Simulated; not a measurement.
**Exchange and kinetic functionals tested on atomic densities: H, Mo⁺, Cr, Cm³⁶⁺, Sb⁴¹⁺, Sb³⁺**

Aim: take each self-consistent density and evaluate many functionals on it, against the exact exchange and kinetic energies of the same orbitals. Every spin shell is full or empty, so the densities are truly spherical.

Program: a radial shooting solver on a logarithmic mesh, Libxc functionals. Level of theory: non-relativistic Kohn-Sham, exchange-only B88, spin-polarised, spherical densities, point nucleus; open shells are filled with parallel spins first. These are calculated values, not measurements, unless marked.

## Step 1: The system

* species: H (1s1), Mo⁺ ([Kr] 4d5), Cr ([Ar] 3d5 4s1), Cm³⁶⁺ ([Kr] 4d10 4f14), Sb⁴¹⁺ ([Ne]), Sb³⁺ ([Kr] 4d10 5s2)

In the logs a row gives level, spin channel, occupation and eigenvalue; Etot, Ekin, Encl (electron-nucleus), Eh (Hartree) and Exc are energies, all in hartree; err is the last residual, it the number of iterations.

## Step 2: H, 1s1

Settings of this run:

```text
Z 1
configuration 1s1
relativity non-relativistic
functional b88,
spin polarised
nucleus point
```

Output:

```text
1s      1   1.0000          -0.27220371
Etot -0.49791431381312895
Ekin 0.4979143138291978
Encl -0.9971722224584032
Eh 0.30726284363415257
Exc -0.30591924881807614
err 7.425603795713297e-11
it 13
```

Highest occupied level: 1s up at -7.407 eV. Exact exchange of these orbitals: -0.307263 hartree.

Sizes of the orbitals, from the radial functions (bohr):

| level | occupation | energy (eV) | <r> | outermost maximum (interpolated) | 90 % within | nodes |
| --- | --- | --- | --- | --- | --- | --- |
| 1s up | 1 | -7.407 | 1.540 | 0.978 | 2.77 | 0 |

Radial density 4πr²ρ:

| r (bohr) | 4πr²ρ (e/bohr) |
| --- | --- |
| 0.0502 | 0.009603 |
| 0.0633 | 0.01486 |
| 0.0793 | 0.02250 |
| 0.0999 | 0.03426 |
| 0.125 | 0.05088 |
| 0.158 | 0.07557 |
| 0.197 | 0.1088 |
| 0.249 | 0.1553 |
| 0.314 | 0.2155 |
| 0.393 | 0.2859 |
| 0.495 | 0.3668 |
| 0.619 | 0.4429 |
| 0.781 | 0.5037 |
| 0.977 | 0.5268 |
| 1.23 | 0.4990 |
| 1.55 | 0.4169 |
| 1.94 | 0.3029 |
| 2.45 | 0.1809 |
| 3.07 | 0.08857 |
| 3.87 | 0.03219 |
| 4.84 | 0.008800 |
| 6.10 | 0.001529 |

## Step 3: Mo⁺, [Kr] 4d5

Settings of this run:

```text
Z 42
configuration [Kr] 4d5
relativity non-relativistic
functional b88,
spin polarised
nucleus point
```

Output:

```text
1s      1   1.0000        -710.51216434
2s      1   1.0000         -98.82006611
2p      1   3.0000         -91.04450190
3s      1   1.0000         -16.90194518
3p      1   3.0000         -13.91516351
3d      1   5.0000          -8.44061353
4s      1   1.0000          -2.47834490
4p      1   3.0000          -1.63689242
4d      1   5.0000          -0.40236748
1s      2   1.0000        -710.51290201
2s      2   1.0000         -98.80078151
2p      2   3.0000         -91.03062909
3s      2   1.0000         -16.89197281
3p      2   3.0000         -13.90360119
3d      2   5.0000          -8.42267611
4s      2   1.0000          -2.36048296
4p      2   3.0000          -1.50818542
4d      2   0.0000          -0.25841348
Etot -3975.362462248333
Ekin 3975.362462138061
Encl -9459.968247871835
Eh 1628.9505135753998
Exc -119.70719008995815
err 6.72402248084935e-09
it 14
```

4d up is the highest filled level (-10.949 eV). Exact exchange of these orbitals: -119.646 hartree.

## Step 4: Cr, [Ar] 3d5 4s1

Settings of this run:

```text
Z 24
configuration [Ar] 3d5 4s1
relativity non-relativistic
functional b88,
spin polarised
nucleus point
```

Output:

```text
1s      1   1.0000        -214.39961316
2s      1   1.0000         -24.13041505
2p      1   3.0000         -20.49788682
3s      1   1.0000          -2.67039489
3p      1   3.0000          -1.66579966
3d      1   5.0000          -0.12295554
4s      1   1.0000          -0.15360812
1s      2   1.0000        -214.39969388
2s      2   1.0000         -24.06657868
2p      2   3.0000         -20.44982053
3s      2   1.0000          -2.49193663
3p      2   3.0000          -1.48772333
3d      2   0.0000           0.00043324
4s      2   0.0000          -0.02749536
Etot -1043.4917208274082
Ekin 1043.491720817019
Encl -2481.6158918363203
Eh 442.39010675269515
Exc -47.757656560802246
err 5.026684972076404e-10
it 16
```

Highest occupied level: 3d up at -3.346 eV. Exact exchange of these orbitals: -47.5849 hartree.

## Step 5: Cm³⁶⁺, [Kr] 4d10 4f14

Settings of this run:

```text
Z 96
configuration [Kr] 4d10 4f14
relativity non-relativistic
functional b88,
spin polarised
nucleus point
```

Output:

```text
1s      1   1.0000       -4076.07035918
2s      1   1.0000        -747.57957378
2p      1   3.0000        -725.83394034
3s      1   1.0000        -221.08355547
3p      1   3.0000        -210.35610581
3d      1   5.0000        -190.35276723
4s      1   1.0000         -85.55638570
4p      1   3.0000         -80.49996758
4d      1   5.0000         -71.07697439
4f      1   7.0000         -58.02976870
1s      2   1.0000       -4076.07035918
2s      2   1.0000        -747.57957378
2p      2   3.0000        -725.83394034
3s      2   1.0000        -221.08355547
3p      2   3.0000        -210.35610581
3d      2   5.0000        -190.35276723
4s      2   1.0000         -85.55638570
4p      2   3.0000         -80.49996758
4d      2   5.0000         -71.07697439
4f      2   7.0000         -58.02976870
Etot -27774.647746673978
Ekin 27774.647742796118
Encl -63247.27928427696
Eh 8117.734392865292
Exc -419.75059805842204
err 3.0677401990281377e-09
it 14
```

The top filled level is 4f, -1579.1 eV. Exact exchange of these orbitals: -420.250 hartree.

## Step 6: Sb⁴¹⁺, [Ne]

Settings of this run:

```text
Z 51
configuration [Ne]
relativity non-relativistic
functional b88,
spin polarised
nucleus point
```

Output:

```text
1s      1   1.0000       -1169.97749436
2s      1   1.0000        -250.76043813
2p      1   3.0000        -242.16369252
1s      2   1.0000       -1169.97749436
2s      2   1.0000        -250.76043813
2p      2   3.0000        -242.16369252
Etot -4769.961196332358
Ekin 4769.961196034078
Encl -9956.180430643528
Eh 499.8916472059025
Exc -83.6336089288108
err 2.4150248739781343e-10
it 13
```

The top filled level is 2p, -6589.6 eV. Exact exchange of these orbitals: -83.9495 hartree.

## Step 7: Sb³⁺, [Kr] 4d10 5s2

Settings of this run:

```text
Z 51
configuration [Kr] 4d10 5s2
relativity non-relativistic
functional b88,
spin polarised
nucleus point
```

Output:

```text
1s      1   1.0000       -1073.21255450
2s      1   1.0000        -160.36769327
2p      1   3.0000        -150.33654313
3s      1   1.0000         -32.16612402
3p      1   3.0000         -28.00048454
3d      1   5.0000         -20.26395504
4s      1   1.0000          -6.08291194
4p      1   3.0000          -4.67256449
4d      1   5.0000          -2.31109006
5s      1   1.0000          -1.34541727
1s      2   1.0000       -1073.21255450
2s      2   1.0000        -160.36769327
2p      2   3.0000        -150.33654313
3s      2   1.0000         -32.16612402
3p      2   3.0000         -28.00048454
3d      2   5.0000         -20.26395504
4s      2   1.0000          -6.08291194
4p      2   3.0000          -4.67256449
4d      2   5.0000          -2.31109006
5s      2   1.0000          -1.34541727
Etot -6311.716509489602
Ekin 6311.7165092065725
Encl -14951.797340193407
Eh 2491.331067249057
Exc -162.96674575182507
err 2.0891589025100005e-09
it 14
```

Highest occupied level: 5s at -36.611 eV. Exact exchange of these orbitals: -162.915 hartree.

## Step 8: All runs together

| error in magnitude (%) | H | Mo⁺ | Cr | Cm³⁶⁺ | Sb⁴¹⁺ | Sb³⁺ |
| --- | --- | --- | --- | --- | --- | --- |
| exchange, LDA | -14.01 | -5.20 | -6.41 | -3.98 | -8.13 | -4.82 |
| exchange, WC | -3.64 | -0.91 | -0.93 | -0.83 | -1.96 | -0.85 |
| exchange, AM05 | -10.79 | -4.81 | -5.72 | -3.71 | -7.02 | -4.49 |
| exchange, B86b | -0.66 | +0.03 | +0.41 | -0.20 | -0.42 | +0.00 |
| exchange, EV93 | +4.33 | -0.16 | +0.83 | -0.54 | +0.65 | -0.28 |
| exchange, SCAN | +0.24 | +0.22 | +0.53 | -0.13 | +0.25 | +0.17 |
| exchange, Tao-Mo | +0.33 | -0.74 | -0.10 | -1.01 | -0.72 | -0.80 |
| exchange, TASK | +0.24 | -2.33 | -2.61 | -1.73 | -2.12 | -2.22 |
| exchange, MVS | +0.27 | +0.06 | +0.12 | -0.08 | -0.31 | +0.07 |
| kinetic, Thomas-Fermi | -9.18 | -5.58 | -6.71 | -4.41 | -6.02 | -5.26 |
| kinetic, TF + vW | +90.82 | +38.46 | +46.70 | +29.79 | +49.81 | +36.04 |
| kinetic, TF + vW/9 | +1.93 | -0.68 | -0.78 | -0.61 | +0.19 | -0.67 |
| kinetic, revAPBEK | +2.28 | +0.33 | +0.36 | +0.22 | +1.20 | +0.30 |
| kinetic, Perdew 92 | +1.96 | -0.67 | -0.77 | -0.60 | +0.20 | -0.66 |
| kinetic, Thakkar | +1.75 | -0.50 | -0.39 | -0.77 | +0.46 | -0.58 |
| kinetic, Pearson | -3.04 | -0.97 | -1.37 | -0.78 | -0.74 | -0.91 |
| kinetic, PG1 | +53.98 | +16.19 | +20.62 | +12.08 | +23.52 | +14.97 |
| kinetic, Ernzerhof | +5.55 | -0.37 | -0.31 | -0.38 | +0.99 | -0.40 |

In words: Negative means that the magnitude is too small. For exchange the mean absolute error is least for MVS (0.15 %) and largest for LDA (7.09 %). Among the orbital-free kinetic functionals Thakkar (0.74 %) does best and TF + vW (48.60 %) worst. The functionals are evaluated on one density each, not self-consistently.

Time and hardware: 6 timed runs behind this needed 0.1 to 0.3 s of wall time each (median 0.27 s), on one thread (processor not recorded).
